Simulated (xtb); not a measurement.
**GFN2-xTB run of CH6BNTe (SMILES CB(N)[TeH])**

What is the solvation energy at fixed shape (ALPB, ether) of CH6BNTe at GFN2-xTB? 

The calculation is run with xtb 6.7.1.

3 further runs of the same task are left out: 3 set aside as unsound or not needed.

## Step 1: The structure to begin with

CH6BNTe has 10 atoms, charge 0, and is taken as a singlet. As SMILES, `CB(N)[TeH]`. The shape was relaxed beforehand at GFN2-xTB. This is one conformer, not always the lowest.

Bond lengths: C1–B2 1.584 Å, B2–N3 1.385 Å, B2–Te4 2.146 Å, C1–H5 1.090 Å, C1–H6 1.089 Å, C1–H7 1.090 Å, N3–H8 1.007 Å, N3–H9 1.008 Å, Te4–H10 1.653 Å. Some angles: C1–B2–N3 119.7°, C1–B2–Te4 119.2°, N3–B2–Te4 121.2°, B2–C1–H5 111.7°, B2–C1–H6 113.0°, B2–C1–H7 111.0°, B2–N3–H8 123.9°, B2–N3–H9 123.3°, B2–Te4–H10 93.6°, H5–C1–H6 107.4°.

## Step 2: Energy and forces at GFN2-xTB

The input, geom.xyz:

```xyz
10
CH6BNTe
C     -1.41692700    -0.03374600    -0.28946000
B      0.15911100    -0.00750800    -0.13725300
N      0.72574900    -0.00377000     1.12687200
Te     1.37964400     0.03353700    -1.90157900
H     -1.74513200    -0.84804100    -0.93496000
H     -1.93452400    -0.14469000     0.66223800
H     -1.78117100     0.88533300    -0.74828400
H      1.71794100     0.01856000     1.29832600
H      0.18368500    -0.02246800     1.97611000
H      2.79502500     0.07169300    -1.04911100
```

Run with:

```bash
$ xtb geom.xyz --grad --gfn 2 --json > run.log
```

Log:

```text
* xtb version 6.7.1
[...]
          :  # basis functions                  28          :
[...]
          :  # electrons                        24          :
[...]
          :  Hamiltonian                  GFN2-xTB          :
[...]
          :  net charge                          0          :
          :  unpaired electrons                  0          :
[...]
   *** convergence criteria satisfied after 15 iterations ***
[...]
         ::                     SUMMARY                     ::
         :::::::::::::::::::::::::::::::::::::::::::::::::::::
         :: total energy             -12.467219936361 Eh    ::
         :: gradient norm              0.000996742766 Eh/a0 ::
         :: HOMO-LUMO gap              4.490889247956 eV    ::
         ::.................................................::
         :: SCC energy               -12.602052108400 Eh    ::
         :: -> isotropic ES            0.031553872944 Eh    ::
         :: -> anisotropic ES          0.002082284994 Eh    ::
         :: -> anisotropic XC          0.001325847057 Eh    ::
         :: -> dispersion             -0.005587978590 Eh    ::
         :: repulsion energy           0.134832172039 Eh    ::
         :: add. restraining           0.000000000000 Eh    ::
         :: total charge               0.000000000000 e     ::
         :::::::::::::::::::::::::::::::::::::::::::::::::::::
[...]
        12        2.0000           -0.3337161              -9.0809 (HOMO)
        13                         -0.1686789              -4.5900 (LUMO)
[...]
     #   Z          covCN         q      C6AA      α(0)
     1   6 C        3.681    -0.185    24.375     7.071
     2   5 B        2.692     0.237    17.940     7.111
     3   7 N        2.576    -0.336    28.661     7.951
     4  52 Te       1.927    -0.050   425.505    38.125
     5   1 H        0.925     0.019     2.752     2.594
     6   1 H        0.925     0.011     2.869     2.649
     7   1 H        0.925     0.021     2.715     2.577
     8   1 H        0.860     0.152     1.386     1.844
     9   1 H        0.860     0.152     1.385     1.844
    10   1 H        0.950    -0.021     3.439     2.899
[...]
     #   Z sym  total        # sym  WBO       # sym  WBO       # sym  WBO
 ---------------------------------------------------------------------------
     1   6 C    3.967 --     2 B    1.034     6 H    0.985     5 H    0.980
                             7 H    0.975
     2   5 B    3.507 --     3 N    1.395     1 C    1.034     4 Te   1.027
     3   7 N    3.345 --     2 B    1.395     8 H    0.961     9 H    0.956
     4  52 Te   1.999 --     2 B    1.027    10 H    0.975
     5   1 H    1.000 --     1 C    0.980
     6   1 H    1.000 --     1 C    0.985
     7   1 H    1.000 --     1 C    0.975
     8   1 H    0.977 --     3 N    0.961
     9   1 H    0.977 --     3 N    0.956
    10   1 H    1.000 --     4 Te   0.975
 ---------------------------------------------------------------------------
[...]
molecular dipole:
                 x           y           z       tot (Debye)
 q only:        0.238       0.006       0.440
   full:       -0.299      -0.007       1.047       2.769
molecular quadrupole (traceless):
[...]
          | TOTAL ENERGY              -12.467219936361 Eh   |
          | GRADIENT NORM               0.000996742766 Eh/α |
          | HOMO-LUMO GAP               4.490889247956 eV   |
           -------------------------------------------------
[...]
```

Standard error:

```text
normal termination of xtb
```

Wall time 0.034 s (1 thread of Intel Xeon Platinum 8559C (Emerald Rapids), shared host).

## Step 3: The charge distribution at GFN2-xTB (ALPB ether)

The input, geo.gen:

```
10 C
 C B N Te H
   1  1     -1.41692700     -0.03374600     -0.28946000
   2  2      0.15911100     -0.00750800     -0.13725300
   3  3      0.72574900     -0.00377000      1.12687200
   4  4      1.37964400      0.03353700     -1.90157900
   5  5     -1.74513200     -0.84804100     -0.93496000
   6  5     -1.93452400     -0.14469000      0.66223800
   7  5     -1.78117100      0.88533300     -0.74828400
   8  5      1.71794100      0.01856000      1.29832600
   9  5      0.18368500     -0.02246800      1.97611000
  10  5      2.79502500      0.07169300     -1.04911100
```

Run with:

```bash
$ xtb geo.gen --ceh --alpb ether | tee out.txt
```

Log:

```text
* xtb version 6.7.1
[...]
      * Solvation model:               ALPB
        Solvent                        ether
[...]
        Solvent mass                       7.4120E+01 g/mol
[...]
          :  # basis functions                  28          :
[...]
          :  # electrons                        24          :
[...]
          :  Hamiltonian                  GFN2-xTB          :
[...]
          :  net charge                          0          :
          :  unpaired electrons                  0          :
[...]
   *** convergence criteria satisfied after 16 iterations ***
[...]
         ::                     SUMMARY                     ::
         :::::::::::::::::::::::::::::::::::::::::::::::::::::
         :: total energy             -12.476887322142 Eh    ::
         :: total w/o Gsasa/hb       -12.467602290668 Eh    ::
         :: gradient norm              0.004333336377 Eh/a0 ::
         :: HOMO-LUMO gap              4.525810055857 eV    ::
         ::.................................................::
         :: SCC energy               -12.611719494181 Eh    ::
         :: -> isotropic ES            0.033235775030 Eh    ::
         :: -> anisotropic ES          0.002095599512 Eh    ::
         :: -> anisotropic XC          0.001259228518 Eh    ::
         :: -> dispersion             -0.005596222076 Eh    ::
         :: -> Gsolv                  -0.010008540103 Eh    ::
         ::    -> Gelec               -0.000723508630 Eh    ::
         ::    -> Gsasa               -0.012553494004 Eh    ::
         ::    -> Ghb                 -0.001684975047 Eh    ::
         ::    -> Gshift               0.004953437577 Eh    ::
[...]
        12        2.0000           -0.3314103              -9.0181 (HOMO)
        13                         -0.1650898              -4.4923 (LUMO)
[...]
     #   Z          covCN         q      C6AA      α(0)
     1   6 C        3.681    -0.185    24.369     7.070
     2   5 B        2.692     0.237    17.929     7.109
     3   7 N        2.576    -0.358    29.240     8.031
     4  52 Te       1.927    -0.053   425.685    38.133
     5   1 H        0.925     0.014     2.829     2.630
     6   1 H        0.925     0.009     2.904     2.665
     7   1 H        0.925     0.017     2.776     2.606
     8   1 H        0.860     0.173     1.253     1.754
     9   1 H        0.860     0.174     1.250     1.751
    10   1 H        0.950    -0.029     3.612     2.971
[...]
     #   Z sym  total        # sym  WBO       # sym  WBO       # sym  WBO
 ---------------------------------------------------------------------------
     1   6 C    3.964 --     2 B    1.029     6 H    0.985     5 H    0.981
                             7 H    0.976
     2   5 B    3.511 --     3 N    1.413     1 C    1.029     4 Te   1.020
     3   7 N    3.350 --     2 B    1.413     8 H    0.954     9 H    0.949
     4  52 Te   1.993 --     2 B    1.020    10 H    0.975
     5   1 H    1.000 --     1 C    0.981
     6   1 H    1.000 --     1 C    0.985
     7   1 H    1.000 --     1 C    0.976
     8   1 H    0.970 --     3 N    0.954
     9   1 H    0.970 --     3 N    0.949
    10   1 H    0.999 --     4 Te   0.975
 ---------------------------------------------------------------------------
[...]
molecular dipole:
                 x           y           z       tot (Debye)
 q only:        0.271       0.006       0.561
   full:       -0.283      -0.007       1.118       2.930
molecular quadrupole (traceless):
[...]
          | TOTAL ENERGY              -12.476887322142 Eh   |
          | GRADIENT NORM               0.004333336377 Eh/α |
          | HOMO-LUMO GAP               4.525810055857 eV   |
           -------------------------------------------------
[...]
```

Standard error:

```text
normal termination of xtb
```

It took 0.039 s on 1 thread of Intel Xeon Platinum 8559C (Emerald Rapids), shared host.

Atomic charges (e):

```csv
atom,Mulliken,Ceh
C1,-0.185,-0.157
B2,+0.237,+0.038
N3,-0.358,-0.191
Te4,-0.053,-0.034
H5,+0.014,+0.041
H6,+0.009,+0.029
H7,+0.017,+0.045
H8,+0.173,+0.093
H9,+0.174,+0.099
H10,-0.029,+0.036
```

## Step 4: Summary of results

Level: GFN2-xTB.

```
                                        quantity          value
                         gas phase: total energy   -12.46722 Eh
                        gas phase: dipole moment         2.77 D
                          gas phase: HOMO energy       -9.08 eV
                          gas phase: LUMO energy       -4.59 eV
                        gas phase: HOMO–LUMO gap        4.49 eV
                    gas phase: dispersion energy  -14.67 kJ/mol
             gas phase: largest force on an atom     0.033 eV/Å
       gas phase: mean polarisability (D4 model)     74.7 bohr³
                       ALPB, ether: total energy   -12.47689 Eh
                      ALPB, ether: dipole moment         2.93 D
                        ALPB, ether: HOMO energy       -9.02 eV
                        ALPB, ether: LUMO energy       -4.49 eV
                      ALPB, ether: HOMO–LUMO gap        4.53 eV
                  ALPB, ether: dispersion energy  -14.69 kJ/mol
         ALPB, ether: solvent term in the energy   -26.3 kJ/mol
     ALPB, ether: mean polarisability (D4 model)     74.7 bohr³
energy change from gas to solvent at fixed shape      -0.263 eV
```

In words: The solvent model (ALPB, ether) lowers the energy by 0.26 eV (−6.1 kcal/mol) at the same shape. Mulliken charges (ALPB, ether) run from -0.36 on N3 to +0.24 on B2.
